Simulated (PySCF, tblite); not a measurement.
# C₉H₉BF₂: geometry, infrared bands and NMR shifts

What infrared bands and NMR shifts should C₉H₉BF₂ (`C=C(C)c1cccc(B(F)F)c1`) show?

The runs use tblite 0.8.0 and PySCF 2.14.0, with density-fitted response routines of our own; the level of theory stands in each step. All values are computed, except where a source is named. Atoms count from 0, in the outputs and in this text.

## Step 1: The molecule as given

21 atoms, charge 0, multiplicity 1; geometry from: force field or distance geometry start.

Bonds of the start (Å): C0–C1 1.31, C1–C2 1.49, C1–C3 1.46, C3–C4 1.38, C4–C5 1.39, C5–C6 1.38, C6–C7 1.38, C7–B8 1.57, B8–F9 1.45, B8–F10 1.44, C7–C11 1.39, C11–C3 1.39, C0–H12 1.08, C0–H13 1.10, C2–H14 1.12, C2–H15 1.12, C2–H16 1.11, C4–H17 1.08, C5–H18 1.10, C6–H19 1.08, C11–H20 1.09.

## Step 2: Relaxing the molecule with GFN2-xTB

The job: settings as JSON, then the geometry in Å.

```
{"job": {"kind": "relax", "xc": "GFN2-xTB", "basis": "xTB"}, "charge": 0, "multiplicity": 1}
C     -2.831200     0.776800     0.006600
C     -1.840000    -0.077500    -0.024100
C     -2.183800    -1.526200    -0.060800
C     -0.433500     0.324400    -0.000700
C     -0.047000     1.644300     0.061500
C      1.288000     2.022400     0.072500
C      2.271200     1.054300     0.045700
C      1.926100    -0.284800     0.007300
B      3.004000    -1.420500    -0.026000
F      3.531800    -1.889500     1.245500
F      3.618100    -1.747500    -1.281800
C      0.581900    -0.630800    -0.015000
H     -2.715100     1.854000     0.053800
H     -3.874800     0.422500    -0.013600
H     -3.225100    -1.677700    -0.439200
H     -2.053900    -2.021600     0.931600
H     -1.505100    -2.028300    -0.781700
H     -0.762000     2.447500     0.076100
H      1.577600     3.086000     0.117900
H      3.297900     1.383900     0.073100
H      0.366000    -1.695000    -0.049100
```

Launch:

```sh
> OMP_NUM_THREADS=1 python probes_run.py task.json out
```

One launch serves the whole session: the jobs run in the order shown.

Standard output:

```text
step      E/eV     max force
  0    -941.10507    3.609
  1    -941.54480    2.479
  2    -941.69694    3.003
  3    -941.80465    0.869
  4    -941.84609    0.523
  5    -941.87459    0.410
  6    -941.88026    0.270
  7    -941.88612    0.168
  8    -941.88919    0.191
  9    -941.89240    0.158
 10    -941.89430    0.080
 11    -941.89548    0.083
 12    -941.89623    0.086
 13    -941.89699    0.061
 14    -941.89790    0.074
 15    -941.89903    0.096
 16    -941.90041    0.122
 17    -941.90193    0.131
 18    -941.90336    0.096
 19    -941.90465    0.100
 20    -941.90601    0.102
 21    -941.90768    0.104
 22    -941.90965    0.110
 23    -941.91169    0.099
 24    -941.91349    0.091
 25    -941.91493    0.081
 26    -941.91614    0.085
 27    -941.91713    0.069
 28    -941.91792    0.068
 29    -941.91865    0.053
 30    -941.91944    0.074
 31    -941.92011    0.080
 32    -941.92085    0.078
 33    -941.92141    0.056
 34    -941.92208    0.046
 35    -941.92240    0.044
 36    -941.92276    0.032
 37    -941.92297    0.030
 38    -941.92323    0.038
 39    -941.92353    0.053
 40    -941.92390    0.048
 41    -941.92430    0.046
 42    -941.92475    0.047
 43    -941.92529    0.065
 44    -941.92597    0.089
 45    -941.92678    0.079
 46    -941.92771    0.068
 47    -941.92880    0.089
 48    -941.93021    0.106
 49    -941.93219    0.139
 50    -941.93493    0.164
 51    -941.93865    0.191
 52    -941.90892    1.123
 53    -941.94475    0.183
 54    -941.94897    0.177
 55    -941.95959    0.742
 56    -941.96929    0.162
 57    -941.97735    0.155
 58    -941.97767    0.975
 59    -941.99349    0.138
 60    -941.99921    0.188
 61    -941.99838    1.060
 62    -942.01497    0.213
 63    -942.02101    0.229
 64    -942.03160    0.723
 65    -942.04030    0.194
 66    -942.04608    0.163
 67    -942.06060    0.662
 68    -942.07109    0.139
 69    -942.07741    0.137
 70    -942.08287    0.533
 71    -942.08927    0.147
 72    -942.09381    0.109
 73    -942.10274    0.261
 74    -942.10695    0.170
 75    -942.11211    0.134
 76    -942.11542    0.222
 77    -942.11701    0.131
 78    -942.11889    0.108
 79    -942.12087    0.133
 80    -942.12253    0.147
 81    -942.12486    0.151
 82    -942.12709    0.114
 83    -942.12839    0.065
 84    -942.12916    0.061
 85    -942.12984    0.079
 86    -942.13059    0.104
 87    -942.13133    0.066
 88    -942.13217    0.041
 89    -942.13247    0.040
 90    -942.13295    0.039
 91    -942.13317    0.029
 92    -942.13333    0.029
 93    -942.13346    0.026
 94    -942.13357    0.027
 95    -942.13364    0.020
 96    -942.13371    0.022
 97    -942.13382    0.025
 98    -942.13399    0.037
 99    -942.13421    0.052
100    -942.13446    0.057
101    -942.13474    0.054
102    -942.13513    0.061
103    -942.13566    0.066
104    -942.13622    0.050
105    -942.13658    0.030
106    -942.13680    0.035
107    -942.13702    0.042
108    -942.13732    0.047
109    -942.13772    0.051
110    -942.13816    0.063
111    -942.13864    0.064
112    -942.13922    0.057
113    -942.13994    0.064
114    -942.14068    0.077
115    -942.14124    0.076
116    -942.14171    0.056
117    -942.14215    0.035
118    -942.14265    0.048
119    -942.14312    0.061
120    -942.14362    0.069
121    -942.14424    0.073
122    -942.14517    0.072
123    -942.14620    0.069
124    -942.14705    0.072
125    -942.14788    0.079
126    -942.14885    0.093
127    -942.15013    0.090
128    -942.15180    0.107
129    -942.15369    0.108
130    -942.15568    0.082
131    -942.15714    0.076
132    -942.15851    0.091
133    -942.15958    0.099
134    -942.16062    0.075
135    -942.16134    0.059
136    -942.16193    0.047
137    -942.16228    0.041
138    -942.16252    0.036
139    -942.16270    0.032
140    -942.16289    0.031
141    -942.16302    0.024
142    -942.16311    0.020
143    -942.16318    0.017
144    -942.16324    0.018
145    -942.16329    0.015
146    -942.16334    0.016
147    -942.16339    0.013
148    -942.16343    0.013
149    -942.16346    0.014
150    -942.16348    0.013
151    -942.16350    0.011
152    -942.16352    0.013
153    -942.16354    0.012
154    -942.16356    0.013
155    -942.16358    0.011
156    -942.16360    0.013
157    -942.16362    0.012
158    -942.16363    0.008
```

Step by step: (not every step is listed)

```tsv
step	energy from step 0 (eV)	largest force (eV/Å)
0	0.0000	3.6087
1	-0.4397	2.4789
2	-0.5919	3.0030
3	-0.6996	0.8686
4	-0.7410	0.5229
5	-0.7695	0.4104
6	-0.7752	0.2702
7	-0.7811	0.1683
8	-0.7841	0.1905
22	-0.8046	0.1102
36	-0.8177	0.0321
50	-0.8299	0.1637
64	-0.9265	0.7226
78	-1.0138	0.1080
92	-1.0283	0.0293
106	-1.0317	0.0352
120	-1.0386	0.0686
134	-1.0556	0.0747
148	-1.0584	0.0135
153	-1.0585	0.0124
154	-1.0585	0.0131
155	-1.0585	0.0111
156	-1.0585	0.0132
157	-1.0586	0.0122
158	-1.0586	0.0081
```

Distances of close pairs at the start and the end, largest changes first:

```tsv
bond	before (Å)	after (Å)	change (Å)
B8–F9	1.454	1.322	-0.132
B8–F10	1.436	1.322	-0.114
C2–H14	1.118	1.087	-0.031
C2–H15	1.117	1.089	-0.027
C0–H13	1.102	1.077	-0.025
C5–H18	1.103	1.080	-0.023
C2–H16	1.110	1.088	-0.022
C0–C1	1.309	1.329	+0.020
```

The end geometry stands in the next job.

## Step 3: Harmonic vibrations with GFN2-xTB

The job: settings as JSON, then the geometry in Å.

```
{"job": {"kind": "ir", "xc": "GFN2-xTB", "basis": "xTB"}, "charge": 0, "multiplicity": 1}
C     -2.760054     0.712930     0.613405
C     -1.846741    -0.095461     0.085887
C     -2.205026    -1.460237    -0.425036
C     -0.430376     0.300240    -0.007390
C     -0.077133     1.621115    -0.286231
C      1.251164     1.998143    -0.369963
C      2.253553     1.066314    -0.179238
C      1.936729    -0.268759     0.096133
B      3.047847    -1.328958     0.314439
F      2.789579    -2.600357     0.570355
F      4.338676    -1.050103     0.263581
C      0.588237    -0.629380     0.171594
H     -2.509581     1.678121     1.018769
H     -3.795034     0.423542     0.681750
H     -3.281512    -1.551202    -0.544462
H     -1.876769    -2.226711     0.276147
H     -1.722145    -1.649658    -1.381859
H     -0.853528     2.352215    -0.456027
H      1.504194     3.024791    -0.590456
H      3.290821     1.358514    -0.243874
H      0.348177    -1.658157     0.392002
```

Standard output:

```text
mode    cm-1     km/mol
  1      44.7      0.30
  2      49.9      0.35
  3      93.5      0.73
  4     112.3      0.25
  5     138.5      0.49
  6     157.7      1.14
  7     210.0      0.47
  8     293.0      4.57
  9     330.4      1.58
 10     345.3      1.78
 11     371.2      6.22
 12     401.0      2.72
 13     485.4     17.29
 14     508.9     10.67
 15     519.0     20.76
 16     531.5     13.49
 17     603.8     50.13
 18     666.7     17.04
 19     670.8      1.59
 20     712.8      0.81
 21     800.8      6.75
 22     828.3      3.18
 23     888.4      1.06
 24     896.1     27.07
 25     910.3      0.40
 26     932.9      0.23
 27     951.3      4.23
 28     981.8      3.41
 29    1017.3      5.81
 30    1038.6      1.58
 31    1108.7     44.69
 32    1128.4      4.60
 33    1142.1      5.37
 34    1192.3      3.52
 35    1255.0    306.12
 36    1262.9    205.30
 37    1283.0    205.34
 38    1317.9      9.19
 39    1321.7    230.70
 40    1396.3      8.07
 41    1404.3     46.52
 42    1419.9     11.90
 43    1462.7     21.22
 44    1480.0      5.37
 45    1485.5      5.57
 46    1565.4     12.23
 47    1583.8     22.62
 48    1691.4      9.93
 49    3006.1     20.79
 50    3028.1     19.32
 51    3047.5     27.96
 52    3078.0     10.08
 53    3089.1     25.71
 54    3095.9     38.55
 55    3099.2      9.79
 56    3107.6     20.32
 57    3131.2     42.93
```

Which atoms move in the most intense modes:

```tsv
cm⁻¹	km/mol	atoms
604	50.1	B8 28 %, C3 22 %, C7 20 %
1109	44.7	C7 19 %, C6 13 %, B8 11 %, H18 10 %
1255	306.1	B8 71 %, F9 14 %, F10 11 %
1263	205.3	H20 44 %, B8 18 %
1283	205.3	B8 20 %, H18 19 %, H19 12 %
1322	230.7	C1 26 %, B8 16 %, C3 16 %, C7 11 %
1404	46.5	C7 22 %, C3 21 %
3131	42.9	H12 54 %, H13 36 %
```

## Step 4: Nuclear shieldings: PBE0/pcSseg-1

Same as in step 3 but for these lines:

```diff
@@ -1,2 +1,2 @@
-{"job": {"kind": "ir", "xc": "GFN2-xTB", "basis": "xTB"}, "charge": 0, "multiplicity": 1}
+{"job": {"kind": "nmr", "xc": "PBE0", "basis": "pcSseg-1"}, "charge": 0, "multiplicity": 1}
 C     -2.760054     0.712930     0.613405
```

With the program's defaults for keys left out, this is: GIAO PBE0/pcSseg-1 NMR shielding, non-relativistic, gas phase.

Standard output:

```text
coarse grid: 18616 points
cycle   1  E = -572.1573828553  dE =  1.914e+00  |g| = 6.978e-01  |ddm| = 4.580e+00
cycle   2  E = -572.1195221784  dE =  3.786e-02  |g| = 9.015e-01  |ddm| = 1.183e+00
cycle   3  E = -572.2503726740  dE = -1.309e-01  |g| = 8.321e-02  |ddm| = 5.765e-01
cycle   4  E = -572.2516090285  dE = -1.236e-03  |g| = 4.002e-02  |ddm| = 1.157e-01
cycle   5  E = -572.2519611923  dE = -3.522e-04  |g| = 1.530e-02  |ddm| = 5.127e-02
cycle   6  E = -572.2520212598  dE = -6.007e-05  |g| = 3.272e-03  |ddm| = 1.820e-02
cycle   7  E = -572.2520240615  dE = -2.802e-06  |g| = 5.657e-04  |ddm| = 4.057e-03
final grid: 183640 points
cycle   8  E = -572.3314347154  dE = -9.163e-05  |g| = 8.681e-03  |ddm| = 7.576e-02
cycle   9  E = -572.3314343016  dE =  4.138e-07  |g| = 8.822e-03  |ddm| = 1.956e-02
cycle  10  E = -572.3314540675  dE = -1.977e-05  |g| = 8.946e-04  |ddm| = 9.751e-03
cycle  11  E = -572.3314542173  dE = -1.498e-07  |g| = 4.590e-04  |ddm| = 1.286e-03
cycle  12  E = -572.3314542693  dE = -5.201e-08  |g| = 8.772e-05  |ddm| = 4.639e-04
cycle  13  E = -572.3314542706  dE = -1.305e-09  |g| = 4.753e-05  |ddm| = 1.280e-04
cycle  14  E = -572.3314542713  dE = -6.112e-10  |g| = 8.826e-06  |ddm| = 5.911e-05
converged SCF energy = -572.3314542713

GIAO shielding tensors (ppm)
atom      isotropic    diamagn.    paramagn.     s11        s22        s33       span
  0 C       66.094     253.173    -187.080    -30.864     78.917    150.228    181.092
  1 C       33.391     258.710    -225.319    -85.625     32.150    153.649    239.274
  2 C      162.160     247.250     -85.090    144.829    157.298    184.353     39.525
  3 C       38.484     260.229    -221.745    -52.218     -1.549    169.217    221.435
  4 C       48.296     252.418    -204.122    -55.510     32.534    167.863    223.372
  5 C       53.436     255.342    -201.906    -56.713     39.826    177.195    233.908
  6 C       44.341     253.307    -208.966    -71.409     25.666    178.766    250.174
  7 C       57.855     256.503    -198.648    -38.218     21.963    189.818    228.036
  8 B       75.717     197.106    -121.389     64.301     77.005     85.845     21.543
  9 F      264.600     469.190    -204.590    101.414    308.387    383.999    282.585
 10 F      263.776     465.297    -201.521    100.254    307.459    383.616    283.362
 11 C       47.005     254.954    -207.948    -61.555     25.682    176.889    238.445
 12 H       26.113      33.259      -7.147     22.596     24.666     31.076      8.481
 13 H       26.191      29.893      -3.702     24.090     24.396     30.087      5.997
 14 H       29.461      28.580       0.881     24.970     28.529     34.885      9.915
 15 H       28.938      29.745      -0.807     24.270     28.186     34.358     10.088
 16 H       29.781      30.278      -0.497     26.142     29.190     34.012      7.870
 17 H       23.696      34.390     -10.694     19.845     22.675     28.567      8.722
 18 H       23.986      30.425      -6.439     20.359     24.574     27.025      6.667
 19 H       23.543      30.793      -7.250     19.617     22.958     28.055      8.438
 20 H       23.546      35.590     -12.044     18.392     21.258     30.988     12.596
```

Wall time 3 min (1 thread of Intel Xeon at 2.50GHz, shared host); peak memory 1.2 GiB.

Shifts follow as δ = σ(reference) − σ, with reference shieldings (ppm) from runs at the same level and on the same kind of geometry: ¹H TMS 31.72, ¹³C TMS 186.9, ¹⁹F CFCl3 170.9, ¹¹B BF3·OEt2 100.1. The references are single molecules in the gas phase, so shifts against H2O, NH3, PH3, H3PO4 or CFCl3 are not on the usual liquid scales and can be off by tens of ppm. Atoms listed in one row are averaged.

```tsv
atoms	environment	σ (ppm)	δ (ppm)	δ scaled to CDCl3
C1	fully substituted alkene carbon	33.4	153.5	147.9
C3	substituted aromatic carbon	38.5	148.4	143.0
C6	aromatic CH	44.3	142.6	137.2
C11	aromatic CH	47.0	139.9	134.6
C4	aromatic CH	48.3	138.6	133.4
C5	aromatic CH	53.4	133.5	128.4
C7	substituted aromatic carbon	57.9	129.1	124.1
C0	terminal =CH2 carbon	66.1	120.8	116.0
C2	allylic methyl carbon	162.2	24.8	22.3
H19	hydrogen on an aromatic CH	23.54	8.17	7.81
H20	hydrogen on an aromatic CH	23.55	8.17	7.81
H17	hydrogen on an aromatic CH	23.70	8.02	7.67
H18	hydrogen on an aromatic CH	23.99	7.73	7.39
H12	hydrogen on a terminal =CH2 carbon	26.11	5.60	5.39
H13	hydrogen on a terminal =CH2 carbon	26.19	5.53	5.32
H14, H15, H16	hydrogen on an allylic methyl carbon	29.39	2.32	2.30
B8	boron bonded to C, 2 F	75.7	24.4	–
F9, F10	fluorine bonded to B	264.2	-93.2	–
```

The scaled column applies a straight-line fit of computed shieldings to shifts measured in CDCl3, and one for carbons that bear F (root-mean-square error 0.16 ppm for H, 1.9 ppm for C).

The run also stored atomic charges by several schemes (e):

```tsv
atoms	Mulliken	IAO	Hirshfeld	ESP fit
C0	-0.05	-0.33	-0.11	-0.64
C1	-0.35	0.02	0.01	0.30
C2	-0.15	-0.43	-0.12	-0.54
C3	-0.14	0.00	0.00	0.08
C4	-0.02	-0.13	-0.03	-0.20
C5	-0.05	-0.15	-0.05	-0.10
C6	-0.06	-0.12	-0.04	-0.17
C7	-0.29	-0.20	-0.09	-0.12
B8	0.77	0.71	0.30	0.68
F9, F10	-0.29	-0.32	-0.14	-0.29
C11	-0.01	-0.12	-0.04	-0.20
```

Mayer bond orders: C0–C1 1.97, C1–C2 1.07, C1–C3 1.03, C3–C4 1.40, C4–C5 1.44, C5–C6 1.44, C6–C7 1.40, C7–B8 0.95, B8–F9 1.11, B8–F10 1.12, C7–C11 1.40, C11–C3 1.40.

Ring of atoms C3, C4, C5, C6, C7, C11: NICS(0) -7.7, NICS(1) -11.0, NICS(1)zz -27.0 ppm (means of both faces).

## Step 5: Outcome

```
                                                                 quantity                                                             value
                                strongest single infrared mode (GFN2-xTB)                                             1255 cm⁻¹, 306 km/mol
                                             zero-point energy (GFN2-xTB)                                                     98.2 kcal/mol
                                   ¹³C shifts against TMS (PBE0/pcSseg-1)  153.5, 148.4, 142.6, 139.9, 138.6, 133.5, 129.1, 120.8, 24.8 ppm
   ¹H shifts against TMS (PBE0/pcSseg-1, means over atoms taken as alike)                      8.17, 8.17, 8.02, 7.73, 5.60, 5.53, 2.32 ppm
                              ¹¹B shifts against BF3·OEt2 (PBE0/pcSseg-1)                                                          24.4 ppm
¹⁹F shifts against CFCl3 (PBE0/pcSseg-1, means over atoms taken as alike)                                                         -93.2 ppm
```

**Reading.** The optimisation took 158 steps and gained 1.059 eV; among the close pairs (by a distance rule), B8–F9 changed most, from 1.454 to 1.322 Å. All 57 modes are real, so the xTB geometry is a minimum. The strongest single mode, at 1255 cm⁻¹, moves mainly B8. Unscaled tight-binding wavenumbers are off by several per cent, some by more. Its intensities can rank the bands wrongly. At PBE0/pcSseg-1: Shielding is most anisotropic at F9, F10 (span 283 ppm, paramagnetic term -203 ppm). NICS(1)zz of -27 ppm above the planar ring from C3 marks a diatropic (aromatic) ring current.
